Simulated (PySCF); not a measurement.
**SnCl2 (SMILES [Cl][Sn][Cl]): levels of theory compared**

Wanted: a comparison of 4 runs (BCCD(T)/STO-6G, CCSDT(Q)/STO-6G, NEVPT2(2,2)/STO-6G, QCISD(T)/STO-6G) of SnCl2. 

The results are computed with PySCF 2.14.0.

16 further runs of the same task are left out: 6 that didn't finish, 10 set aside as unsound or not needed.

## Step 1: The structure to begin with

SnCl2 has 3 atoms, charge 0, and is taken as a singlet. SMILES: `[Cl][Sn][Cl]`. The shape comes from GFN2-xTB, which is rough for such elements, and wasn't checked as a minimum.

Bond lengths: Sn1–Cl2 2.378 Å, Sn1–Cl3 2.377 Å. Angles: Cl2–Sn1–Cl3 99.5°.

## Step 2: The energy at BCCD(T)/STO-6G (run 1)

Input file run.py:

```python
from pyscf import gto, scf, cc
from pyscf.cc.bccd import bccd_kernel_

molecule = gto.M(
    atom=[
    ('Sn', (0.004910, -0.007160, -1.023740)),
    ('Cl', (1.812600, -0.019020, 0.521020)),
    ('Cl', (-1.817510, 0.026180, 0.502720)),
],
    max_memory=1860,
    verbose=4,
    basis='sto-6g',
    charge=0,
)

calc0 = scf.RHF(molecule)
calc0.conv_tol = 1e-10
calc0.kernel()
if not calc0.converged:
    calc0 = calc0.newton().run(calc0.mo_coeff, calc0.mo_occ)

mycc = cc.CCSD(calc0, frozen=28).run()
mycc = bccd_kernel_(mycc, diis=True)
e_t = mycc.ccsd_t()
etot = mycc.e_tot + e_t
print('E = %.10f Eh' % etot)
```

On the command line:

```console
$ OMP_NUM_THREADS=1 python run.py
```

The program printed:

```text
PySCF version 2.14.0

[INPUT] num. atoms = 3
[INPUT] num. electrons = 84
[INPUT] charge = 0
[INPUT] spin (= nelec alpha-beta = 2S) = 0
[INPUT] symmetry False subgroup None
[INPUT] Mole.unit = angstrom
[INPUT] Symbol           X                Y                Z      unit          X                Y                Z       unit  Magmom
[INPUT]  1 Sn     0.004910000000  -0.007160000000  -1.023740000000 AA    0.009278555272  -0.013530439052  -1.934588222762 Bohr   0.0
[INPUT]  2 Cl     1.812600000000  -0.019020000000   0.521020000000 AA    3.425317573387  -0.035942590889   0.984585105421 Bohr   0.0
[INPUT]  3 Cl    -1.817510000000   0.026180000000   0.502720000000 AA   -3.434596128658   0.049473029941   0.950003117341 Bohr   0.0

nuclear repulsion = 420.480071611674
number of shells = 21
number of NR pGTOs = 270
number of NR cGTOs = 45
basis = sto-6g
ecp = {}

[... 35 lines left out ...]
converged SCF energy = -6910.42379188662
[... 12 lines left out ...]
Init t2, MP2 energy = -6910.45556040087  E_corr(MP2) -0.0317685142517317
[... 12 lines left out ...]
CCSD converged
[... 24 lines left out ...]
CCSD converged
[... 23 lines left out ...]
CCSD converged
[... 3 lines left out ...]
******** <class 'pyscf.cc.ccsd.CCSD'> ********
CC2 = 0
CCSD nocc = 14, nmo = 17
frozen orbitals 28
max_cycle = 50
direct = 0
conv_tol = 1e-07
conv_tol_normt = 1e-05
diis_space = 6
diis_start_cycle = 0
diis_start_energy_diff = 1e+09
Init E_corr(CCSD) = -0.0459843940333846
cycle = 1  E_corr(CCSD) = -0.0460094071260972  dE = -2.50130927e-05  norm(t1,t2) = 0.000385643
cycle = 2  E_corr(CCSD) = -0.0459976780796993  dE = 1.17290464e-05  norm(t1,t2) = 7.93894e-05
cycle = 3  E_corr(CCSD) = -0.0459988627447471  dE = -1.18466505e-06  norm(t1,t2) = 4.24881e-05
cycle = 4  E_corr(CCSD) = -0.0459978761601982  dE = 9.86584549e-07  norm(t1,t2) = 1.72702e-05
cycle = 5  E_corr(CCSD) = -0.0459980638153872  dE = -1.87655189e-07  norm(t1,t2) = 4.25824e-06
cycle = 6  E_corr(CCSD) = -0.0459981524810343  dE = -8.86656471e-08  norm(t1,t2) = 1.29007e-06
CCSD converged
E(CCSD) = -6910.467674104815  E_corr = -0.0459981524810343
BCC iter:    2  E:   -6910.467674104815  dE:    3.050e-06  |t1|:    5.342e-06
CCSD(T) correction = -0.00217357316639719
E = -6910.4698476780 Eh
```

Run time: 3.6 s. Hardware: 1 thread of Intel Xeon Platinum 8488C (Sapphire Rapids), shared host; peak memory 0.12 GiB.

## Step 3: A single-point energy at CCSDT(Q)/STO-6G (run 2)

Input file input.py:

```python
from pyscf import gto, cc

molecule = gto.M(
    atom='''
Sn   0.004910  -0.007160  -1.023740
Cl   1.812600  -0.019020   0.521020
Cl  -1.817510   0.026180   0.502720
''',
    verbose=4,
    max_memory=1860,
    charge=0,
    basis='sto-6g',
    spin=0,
)

hf = molecule.RHF()
hf.conv_tol = 1e-10
hf.kernel()
if not hf.converged:
    hf = hf.newton().run(hf.mo_coeff, hf.mo_occ)

mycc = cc.CCSDT(hf, frozen=28)
mycc.kernel()
e_bracket, e_q = mycc.ccsdt_q()
energy = mycc.e_tot + e_q
print('E = %.10f Eh' % energy)
```

On the command line:

```console
$ OMP_NUM_THREADS=1 python input.py
```

The program printed:

```text
PySCF version 2.14.0

[INPUT] num. atoms = 3
[INPUT] num. electrons = 84
[INPUT] charge = 0
[INPUT] spin (= nelec alpha-beta = 2S) = 0
[INPUT] symmetry False subgroup None
[INPUT] Mole.unit = angstrom
[INPUT] Symbol           X                Y                Z      unit          X                Y                Z       unit  Magmom
[INPUT]  1 Sn     0.004910000000  -0.007160000000  -1.023740000000 AA    0.009278555272  -0.013530439052  -1.934588222762 Bohr   0.0
[INPUT]  2 Cl     1.812600000000  -0.019020000000   0.521020000000 AA    3.425317573387  -0.035942590889   0.984585105421 Bohr   0.0
[INPUT]  3 Cl    -1.817510000000   0.026180000000   0.502720000000 AA   -3.434596128658   0.049473029941   0.950003117341 Bohr   0.0

nuclear repulsion = 420.480071611674
number of shells = 21
number of NR pGTOs = 270
number of NR cGTOs = 45
basis = sto-6g
ecp = {}

[... 35 lines left out ...]
converged SCF energy = -6910.42379188662
[... 16 lines left out ...]
WARN: A large `blksize` is being used, which may cause large memory consumption
[... 12 lines left out ...]
Init t2, MP2 energy = -6910.455560400869  E_corr(MP2) -0.031768514252
[... 14 lines left out ...]
RCCSDT converged
[... 5 lines left out ...]
E = -6910.4702545130 Eh
```

Run time: 11 s. Hardware: 1 thread of Intel Xeon Platinum 8488C (Sapphire Rapids), shared host; peak memory 0.13 GiB.

## Step 4: The energy at NEVPT2(2,2)/STO-6G (run 3)

Input file job.py:

```python
import numpy
from pyscf import gto, scf, mp, mcscf, mrpt

molecule = gto.Mole()
molecule.atom = '''
Sn       0.004910      -0.007160      -1.023740
Cl       1.812600      -0.019020       0.521020
Cl      -1.817510       0.026180       0.502720
'''
molecule.charge = 0
molecule.max_memory = 1860
molecule.basis = 'sto-6g'
molecule.verbose = 3
molecule.build()

myscf = molecule.RHF()
myscf.conv_tol = 1e-10
myscf.kernel()
if not myscf.converged:
    myscf = myscf.newton().run(myscf.mo_coeff, myscf.mo_occ)

pt = mp.MP2(scf.addons.convert_to_uhf(myscf)).run()
noons, natorbs = mcscf.addons.make_natural_orbitals(pt)
print('natural occupations', numpy.round(noons[:40], 4))
cas = mcscf.CASSCF(myscf, 2, 2)
cas.fix_spin_(ss=0.0)
cas.natorb = True
cas.kernel(natorbs)
e_pt2 = mrpt.NEVPT(cas).kernel()
e_final = cas.e_tot + e_pt2
print('Final energy', e_final)
```

On the command line:

```console
$ OMP_NUM_THREADS=1 python job.py
```

The program printed:

```text
converged SCF energy = -6910.42379188662
E(UMP2) = -6910.45608927491  E_corr = -0.0322973882919422
E(SCS-UMP2) = -6910.45904479928  E_corr = -0.0352529126642591
natural occupations [2.     2.     2.     2.     2.     2.     2.     2.     2.     2.
 2.     2.     2.     2.     2.     2.     2.     2.     2.     2.
 2.     2.     2.     2.     2.     2.     2.     2.     2.     1.9999
 1.9999 1.9999 1.9999 1.9997 1.9997 1.9988 1.9987 1.9969 1.9955 1.9916]
CASSCF energy = -6910.43738930212
CASCI E = -6910.43738930212  E(CI) = -1.01918213934732  S^2 = 0.0000000
Sr    (-1)',   E = -0.00000000000090
Si    (+1)',   E = -0.00000000029442
Sijrs (0)  ,   E = -0.01176745964021
Sijr  (+1) ,   E = -0.00577689797944
Srsi  (-1) ,   E = -0.00065238265363
Srs   (-2) ,   E = -0.00314710226694
Sij   (+2) ,   E = -0.00058738061601
Sir   (0)' ,   E = -0.00058751259741
Nevpt2 Energy = -0.022518736048956
Final energy -6910.459908038171
```

It took 4.8 s on 1 thread of Intel Xeon Platinum 8488C (Sapphire Rapids), shared host; peak memory 0.14 GiB.

## Step 5: A single-point energy at QCISD(T)/STO-6G (run 4)

Input file calc.py:

```python
from pyscf import gto, scf, cc

mol = gto.Mole()
mol.atom = '''
Sn     0.004910    -0.007160    -1.023740
Cl     1.812600    -0.019020     0.521020
Cl    -1.817510     0.026180     0.502720
'''
mol.basis = 'sto-6g'
mol.spin = 0
mol.charge = 0
mol.max_memory = 1860
mol.verbose = 3
mol.build()

hf = scf.RHF(mol)
hf.conv_tol = 1e-10
hf.kernel()
if not hf.converged:
    hf = hf.newton().run(hf.mo_coeff, hf.mo_occ)

mycc = cc.QCISD(hf, frozen=28)
mycc.kernel()
e_t = mycc.qcisd_t()
e_final = mycc.e_tot + e_t
print('E = %.10f Eh' % e_final)
```

On the command line:

```console
$ OMP_NUM_THREADS=1 python calc.py
```

The program printed:

```text
converged SCF energy = -6910.42379188662
E(QCISD) = -6910.468433935108  E_corr = -0.04464204849032949
QCISD(T) correction = -0.00159718198676464
E = -6910.4700311171 Eh
```

Run time: 3.3 s. Hardware: 1 thread of Intel Xeon Platinum 8488C (Sapphire Rapids), shared host; peak memory 0.12 GiB.

## Step 6: The series

```tsv
run	level	frozen core orbitals	active selection	energy (Eh)	correlation energy (mEh)	wall time
1	BCCD(T)/STO-6G	28	–	-6910.469848	-46.1	3.6 s
2	CCSDT(Q)/STO-6G	28	–	-6910.470255	-46.5	11 s
3	NEVPT2(2,2)/STO-6G	–	mp2 natural orbitals	-6910.459908	–	4.8 s
4	QCISD(T)/STO-6G	28	–	-6910.470031	-46.2	3.3 s
```

## Step 7: What came out

| quantity | value |
| --- | --- |
| run 4: total energy | -6910.47003 Eh |
| run 4: dipole moment (Hartree–Fock density) | 3.52 D |
| run 4: HOMO energy (Hartree–Fock orbitals) | -6.97 eV |
| run 4: LUMO energy (Hartree–Fock orbitals) | 2.54 eV |
| run 4: HOMO–LUMO gap (Hartree–Fock orbitals) | 9.51 eV |
| run 4: correlation energy (28 core orbitals frozen) | -46.2 mEh |
| run 4: (T) correction | -1.60 mEh |
| run 4: T1 diagnostic | 0.010 |

In runs 1, 2, 3, 4 the basis is minimal, so the values are rough. In runs 1, 2, 3, 4 relativity is left out where basis or elements ask for it. All runs together took 23 s, the longest 11 s.
